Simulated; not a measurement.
# 8 CH3Cl in a periodic box: molecular dynamics, part 3 of 3

Purpose: to see how the packed molecules move, order and perhaps react. The start is relaxed first. Runs: 300 steps of 0.5 fs under a Langevin thermostat at 250 K; 400 steps of 0.5 fs under a Langevin thermostat at 250 K. The molecules were packed at random to 1.139 g/cm³.

DFT PBE+D3(BJ), plane waves, PAW, scalar-relativistic, no spin polarisation. Earlier steps stand in the parts before.

### 8 Run 2

400 steps of 0.5 fs under a Langevin thermostat at 250 K, starting from the last frame of an earlier run, with new velocities. H is given a mass of 2.014 u.

The input, input.yaml:

```yaml
accuracy: low
crystal:
  lattice:
    - [8.381516, 0.0, 0.0]
    - [0.0, 8.381516, 0.0]
    - [0.0, 0.0, 8.381516]
  atoms:
    - { symbol: C, position: [0.21143922, 0.03247715, 0.70042165] }
    - { symbol: Cl, position: [0.42669877, 0.02645094, 0.72553866] }
    - { symbol: H, position: [0.18862114, 0.12064971, 0.60276814] }
    - { symbol: H, position: [0.1742741, -0.09096711, 0.66589447] }
    - { symbol: H, position: [0.14985595, 0.06602952, 0.81191288] }
    - { symbol: C, position: [0.13791854, 0.59437415, 0.93831493] }
    - { symbol: Cl, position: [-0.04703834, 0.66575911, 1.01118828] }
    - { symbol: H, position: [0.2327907, 0.6715464, 0.98175052] }
    - { symbol: H, position: [0.14064378, 0.46746546, 0.98034512] }
    - { symbol: H, position: [0.1231072, 0.59065583, 0.80702412] }
    - { symbol: C, position: [0.7234929, 0.1206383, 0.05744866] }
    - { symbol: Cl, position: [0.79348152, 0.10897655, 0.26706549] }
    - { symbol: H, position: [0.71340469, 0.24217486, 0.03177951] }
    - { symbol: H, position: [0.81450527, 0.06328685, -0.01911948] }
    - { symbol: H, position: [0.60559683, 0.05246223, 0.05166261] }
    - { symbol: C, position: [0.71805344, 0.70630512, 0.46649979] }
    - { symbol: Cl, position: [0.85549967, 0.73716264, 0.63367007] }
    - { symbol: H, position: [0.62708483, 0.6263381, 0.50356585] }
    - { symbol: H, position: [0.65583845, 0.81802961, 0.43213913] }
    - { symbol: H, position: [0.78153913, 0.64666292, 0.36731832] }
    - { symbol: C, position: [0.24488035, 0.50330818, 0.32356944] }
    - { symbol: Cl, position: [0.33568962, 0.4394, 0.50141434] }
    - { symbol: H, position: [0.19107019, 0.61817744, 0.33939882] }
    - { symbol: H, position: [0.32873799, 0.50525447, 0.22860816] }
    - { symbol: H, position: [0.14022301, 0.42350563, 0.29861644] }
    - { symbol: C, position: [0.55664094, 0.55497139, 0.89034392] }
    - { symbol: Cl, position: [0.55371488, 0.65909806, 1.08051786] }
    - { symbol: H, position: [0.47815456, 0.63171725, 0.81403132] }
    - { symbol: H, position: [0.67980561, 0.56070464, 0.84685362] }
    - { symbol: H, position: [0.51057022, 0.42812147, 0.90898343] }
    - { symbol: C, position: [0.24192049, 0.09987683, 0.27285492] }
    - { symbol: Cl, position: [0.34062159, -0.08331472, 0.21350607] }
    - { symbol: H, position: [0.264045, 0.17426156, 0.16995612] }
    - { symbol: H, position: [0.12106018, 0.05150794, 0.29884645] }
    - { symbol: H, position: [0.30338524, 0.14133308, 0.38004866] }
    - { symbol: C, position: [0.85303224, 0.32616313, 0.65875105] }
    - { symbol: Cl, position: [0.81569156, 0.10762984, 0.68427348] }
    - { symbol: H, position: [0.73846635, 0.3857445, 0.6459181] }
    - { symbol: H, position: [0.89679941, 0.37086376, 0.76979295] }
    - { symbol: H, position: [0.93302281, 0.3526437, 0.56141233] }
basis:
  ecutwfc: 420.0
kpoints:
  mp_grid: { grid: [1, 1, 1] }
hamiltonian:
  xc: pbe
  dispersion: d3bj
scf:
  occupations: { method: fermi_dirac, width: 0.05 }
  lower_state_search: "off"
md:
  timestep: 0.5
  n_steps: 400
  ensemble: nvt_langevin
  temperature: 250.0
  initial_velocities: maxwell_boltzmann
  seed: 363485
  friction: 0.02
  masses: [{ species: H, mass: 2.014 }]
```

On the command line:

```console
dft run input.yaml --threads 1 --pin off --max-ram 3072MiB --backend cpu --events-out ev --progress --plain --runs-dir out
```

Output (excerpt; [...] marks lines left out):

```text
Warning: md: disabling space-group detection — thermal motion breaks the input geometry's symmetry, so no spatial operation reduces the k-mesh or symmetrises the density; time reversal is kept, so that k and −k are solved as one point where they differ and the mesh holds both, and exact [...]
Warning: RAYON_NUM_THREADS=1 ignored (pool sized by the plan → 1); use --threads N
[...]
Pseudopotentials: kind: paw
Pseudopotential: C, paw, valence charge 4, recommended cutoff 420 eV (normal), C.paw
Pseudopotential: Cl, paw, valence charge 7, recommended cutoff 420 eV (normal), Cl.paw
[...]
Bands: 96, of which v1, the nominal top of the filled ones, is band 56 counted from 1 (55 counted from 0)
Symmetry: 1 space group operations
k-points: 1
[...]
SCF iter   1: F=—  HF=-11035.777763 eV  |F-HF|=—  |Δ(HF+E_count)|=         —  Δρ=2.24e-3  dr2=4.01e-2  ethr=1.77e-3  ⟨swp⟩=6.0  Hψ=439  notcnv=0  defer=17
[...]
md step     0: t =     0.00 fs  T =   243.8 K  F+E_penalty+E_count = -11035.78025508 eV  E_kin = 1.260285 eV  (8 SCF iters)
[...]
md step     6: t =     3.00 fs  T =   227.5 K  F+E_penalty+E_count = -11035.75882893 eV  E_kin = 1.176056 eV  (5 SCF iters)
md step     7: t =     3.50 fs  T =   215.7 K  F+E_penalty+E_count = -11035.74786534 eV  E_kin = 1.115182 eV  (4 SCF iters)
```

### 9 More of the same log: dynamics from the last frame of the run before

Output, continued (excerpt; [...] marks lines left out):

```text
md step     8: t =     4.00 fs  T =   214.6 K  F+E_penalty+E_count = -11035.74033668 eV  E_kin = 1.109366 eV  (5 SCF iters)
[...]
md step    25: t =    12.50 fs  T =   217.3 K  F+E_penalty+E_count = -11035.89675781 eV  E_kin = 1.123716 eV  (4 SCF iters)
[...]
md step    42: t =    21.00 fs  T =   191.1 K  F+E_penalty+E_count = -11035.57136087 eV  E_kin = 0.987808 eV  (5 SCF iters)
[...]
  atom   3  H      0.48759880    -0.26035196    -0.17118068
  atom   4  H      0.23176538    -0.01690065    -0.33730927
  atom   5  H      0.01317038     0.03788087    -0.34125845
  atom   6  C      0.43849472    -0.65555372     0.17235348
  atom   7  Cl     0.14781443     0.12688612     0.04392219
  atom   8  H     -0.60504050    -0.25426274     0.03880997
[...]
--- MD trajectory: 400 steps, t = 0.0 → 200.0 fs ---
  final state: T = 281.5 K   F+E_penalty+E_count = -11036.00238140 eV   E_kin = 1.455274 eV
```

Wall time 20 min (1 thread of Arm Neoverse V1, shared host); peak memory 0.58 GiB.

### 10 The trajectory

The trajectory, every 21 steps (energies from step 0); msd is the mean square displacement from the start, the centre of mass held:

```
time (fs)  T (K)  potential energy change (meV/atom)  msd H (Å²)  msd C (Å²)  msd Cl (Å²)
      0.0    244                                 0.0       0.000       0.000        0.000
     10.5    221                                -4.0       0.013       0.003        0.002
     21.0    191                                 5.2       0.038       0.010        0.005
     31.5    250                                 6.4       0.053       0.018        0.010
     42.0    345                                -1.8       0.078       0.034        0.016
     52.5    251                                12.4       0.112       0.051        0.025
     63.0    311                                 2.8       0.159       0.061        0.035
     73.5    212                                11.1       0.204       0.081        0.044
     84.0    272                                 4.3       0.215       0.107        0.049
     94.5    232                                12.4       0.224       0.124        0.052
    105.0    236                                 7.9       0.259       0.127        0.056
    115.5    264                                 7.7       0.286       0.138        0.057
    126.0    242                                 7.0       0.269       0.154        0.053
    136.5    276                                 0.9       0.260       0.161        0.048
    147.0    247                                 0.8       0.287       0.157        0.048
    157.5    253                                -1.1       0.316       0.155        0.052
    168.0    226                                 2.2       0.319       0.168        0.056
    178.5    249                                -1.4       0.329       0.190        0.058
    189.0    232                                 1.1       0.338       0.199        0.061
    199.5    275                                -4.9       0.373       0.189        0.069
    200.0    281                                -5.6       0.372       0.189        0.069
```

time (fs), T (K) and a bar:
```
      0.0        244 ###############
      8.5        202 
     17.5        246 ################
     26.0        247 ################
     35.0        284 ##############################
     43.5        286 ##############################
     52.0        243 ###############
     61.0        260 #####################
     69.5        240 ##############
     78.5        243 ###############
     87.0        285 ##############################
     95.5        237 #############
    104.5        243 ###############
    113.0        277 ###########################
    121.5        247 ################
    130.5        274 ##########################
    139.0        244 ###############
    148.0        232 ###########
    156.5        256 ###################
    165.0        236 ############
    174.0        268 ########################
    182.5        222 #######
    191.5        235 ############
    200.0        281 #############################
```

Pair distribution over the second half of the run:

```
r (Å)  g H–H  g C–H  g Cl–H
 0.68   0.00   0.00    0.00
 0.84   0.00   0.00    0.00
 1.00   0.00  12.95    0.00
 1.16   0.00  17.69    0.00
 1.32   0.00   0.00    0.00
 1.48   0.00   0.00    0.00
 1.64   0.91   0.00    0.00
 1.80   6.15   0.00    0.00
 1.96   0.82   0.00    0.00
 2.12   0.16   0.00    0.06
 2.28   0.25   0.00    2.80
 2.44   0.39   0.00    3.86
 2.60   0.74   0.13    0.75
 2.76   0.67   0.37    0.61
 2.92   0.75   0.43    0.72
 3.08   0.81   0.79    1.05
 3.24   0.83   0.98    1.26
 3.40   0.80   0.93    0.86
 3.56   0.96   1.17    0.91
 3.72   1.03   1.08    1.22
 3.88   0.75   0.96    1.35
 4.04   0.92   0.85    1.12
```

First peaks of g(r) (not always the tallest), and, where a minimum follows, the mean number of second-named atoms round a first-named one up to the next minimum:

```
pair  peak (Å)  height  minimum (Å)  neighbours
 H–H      1.80     6.1         2.04         2.0
 C–H      1.08    28.0         1.32         3.0
Cl–H      2.36     4.6         2.68         3.6
```

Maxima of the velocity power spectrum (cm⁻¹, relative height; resolution about 330 cm⁻¹): 710 (86), 1000 (55), 2250 (57).

### 11 Snapshots as a file

Extended XYZ, with forces in eV/Å:

```xyz
40
Lattice="8.382 0.000 0.000 0.000 8.382 0.000 0.000 0.000 8.382" Properties=species:S:1:pos:R:3:forces:R:3 pbc="T T T" time_fs=100.0 T=232 dE=0.4127
C     1.865    0.135    6.238    1.258    0.175    0.252
Cl    3.760    0.263    6.110   -1.300   -0.040    0.357
H     1.531    0.918    5.571   -0.306    0.001   -0.217
H     1.631   -0.874    5.932   -0.162   -0.213   -0.423
H     1.480    0.278    7.257    0.509    0.165   -0.016
C     0.975    5.002    7.764    0.169   -1.337   -0.696
Cl   -0.361    5.576    8.681   -1.231    0.976    0.863
H     1.917    5.393    8.130    0.398    0.339   -0.050
H     0.924    3.927    7.917    0.543   -0.441    0.013
H     0.763    5.126    6.698    0.394    0.421   -0.020
C     5.813    1.002    0.784    0.736   -1.117    1.094
Cl    6.536    0.918    2.460   -0.128    0.461   -0.371
H     5.518    1.988    0.567   -0.434    1.413   -0.121
H     6.589    0.666    0.128    0.462   -0.253   -0.656
H     4.992    0.310    0.815   -0.512   -0.267   -0.247
C     6.127    6.107    3.823    1.269   -0.445    0.542
Cl    7.242    6.171    5.355   -0.645    0.224   -1.264
H     5.244    5.551    4.088   -0.513   -0.199    0.432
H     5.895    7.143    3.552    0.270   -0.265   -0.115
H     6.706    5.486    3.106   -0.236    0.748    0.087
C     2.115    4.235    2.814   -2.790    0.902    0.828
Cl    2.781    3.487    4.229    0.628   -0.655    1.153
H     2.204    5.307    2.976   -0.127    0.276   -0.155
H     2.660    3.987    1.961    0.890   -0.689   -1.552
H     1.002    3.977    2.743    1.383    0.192   -0.122
C     4.772    4.865    7.111    0.901    0.740    0.697
Cl    4.724    5.612    8.739    0.021   -0.073    0.543
H     3.931    5.351    6.636   -0.189   -0.400   -0.700
H     5.757    5.165    6.697   -0.764   -0.134    0.019
H     4.757    3.794    7.266   -0.533   -0.254   -0.202
C     1.933    0.563    2.503   -0.582   -1.676    0.972
Cl    3.005   -0.835    2.042   -0.246    0.330    0.390
H     1.789    1.028    1.569   -0.521    0.904   -1.039
H     0.976    0.119    2.912    0.929    0.595   -0.431
H     2.433    1.215    3.213    0.164   -0.076    0.139
C     6.705    2.789    5.840    2.120    0.009    1.333
Cl    6.980    0.983    5.586    0.148    0.580    0.299
H     5.687    2.940    5.550   -0.677    0.269   -0.018
H     6.942    3.002    6.973   -0.661   -0.328   -2.086
H     7.412    3.411    5.211   -0.634   -0.858    0.488
40
Lattice="8.382 0.000 0.000 0.000 8.382 0.000 0.000 0.000 8.382" Properties=species:S:1:pos:R:3:forces:R:3 pbc="T T T" time_fs=200.0 T=281 dE=-0.2221
C     2.040    0.048    6.470    0.158    0.376    0.961
Cl    3.852    0.283    6.187   -1.148   -0.103   -0.135
H     1.452    0.945    6.196    0.488   -0.260   -0.171
H     1.656   -0.840    5.967    0.232   -0.017   -0.337
H     1.943   -0.107    7.563    0.013    0.038   -0.341
C     1.056    4.800    7.763    0.439   -0.656    0.172
Cl   -0.477    5.323    8.522    0.148    0.127    0.044
H     1.819    5.610    7.750   -0.605   -0.254    0.039
H     1.449    3.956    8.377   -0.146    0.450   -0.352
H     0.811    4.424    6.753    0.265    0.271    0.263
C     5.816    1.326    0.792   -0.483    1.555    0.050
Cl    6.678    0.879    2.283    0.101   -0.045    0.284
H     5.474    2.401    0.942    0.251   -1.151   -0.238
H     6.515    1.288   -0.056   -0.176   -0.201    0.197
H     4.953    0.662    0.667    0.187    0.029   -0.067
C     6.136    6.138    3.852    0.561    1.450    0.742
Cl    7.436    6.219    5.188   -0.903   -0.269   -0.722
H     5.221    5.743    4.255   -0.319   -0.543    0.430
H     5.927    7.187    3.549    0.354   -0.560    0.048
H     6.551    5.546    3.060    0.208   -0.343   -0.515
C     1.849    4.299    3.169   -0.149   -0.136   -0.712
Cl    2.790    3.666    4.523    0.281   -0.424    0.413
H     1.651    5.326    3.431   -0.579    0.423   -0.002
H     2.496    4.338    2.279   -0.152   -0.280    0.102
H     0.934    3.683    3.001    0.550    0.446    0.145
C     4.548    4.798    7.280   -0.402   -0.058   -0.028
Cl    4.682    5.454    8.947   -0.468   -0.276    0.090
H     3.792    5.377    6.716    0.095   -0.459    0.390
H     5.502    5.059    6.869    0.753   -0.097   -0.534
H     4.387    3.689    7.268   -0.069    0.944    0.194
C     1.778    0.696    2.723    0.052   -0.183   -0.038
Cl    2.782   -0.734    2.265   -0.253   -0.138   -0.335
H     1.925    1.451    1.921   -0.206   -0.297    0.427
H     0.693    0.397    2.821    1.212    0.300    0.014
H     2.299    0.997    3.644   -0.704    0.342   -0.070
C     6.557    2.651    5.615    0.096   -0.443   -0.706
Cl    6.834    0.906    5.970    0.591   -0.015   -0.118
H     5.483    2.702    5.546   -0.517    0.305   -0.320
H     6.884    3.292    6.427    0.450    0.015    0.126
H     7.033    2.845    4.633   -0.204    0.134    0.611
```

On run 2: Against a set 250 K the second half averages 248 K with a spread of 17 K (in equilibrium 40 atoms would scatter by about 32 K, over a far longer run). Over the second half H atoms stand 0.5 Å (root mean square) from where they began, and the farthest move is 1.1 Å.

### 12 Outcome

This closing draws on all 3 parts.

```
                                    quantity                                    value
                     relaxation of the start                 10 moves, 2.365 eV lower
                               run 1: length                      300 steps of 0.5 fs
     run 1: temperature, first and last step                            244 and 242 K
             run 1: temperature, second half            mean 228 K, from 176 to 283 K
        run 1: potential energy, second half  +24 meV/atom from this run's first step
run 1: mean square displacement, second half            H 0.279, C 0.136, Cl 0.083 Å²
                               run 2: length                      400 steps of 0.5 fs
     run 2: temperature, first and last step                            244 and 281 K
             run 2: temperature, second half            mean 248 K, from 205 to 284 K
        run 2: potential energy, second half   +3 meV/atom from this run's first step
run 2: mean square displacement, second half            H 0.300, C 0.163, Cl 0.055 Å²
```

Mean temperatures of the second halves: 228 K, 248 K. In the last run: over the second half H atoms stand 0.5 Å (root mean square) from where they began, and the farthest move is 1.1 Å. 200 fs on 40 atoms is far too short and small for converged averages. The nuclei move classically, without zero-point motion, which matters most for hydrogen. The settings are cheap ones for dynamics (low accuracy level or one k-point).
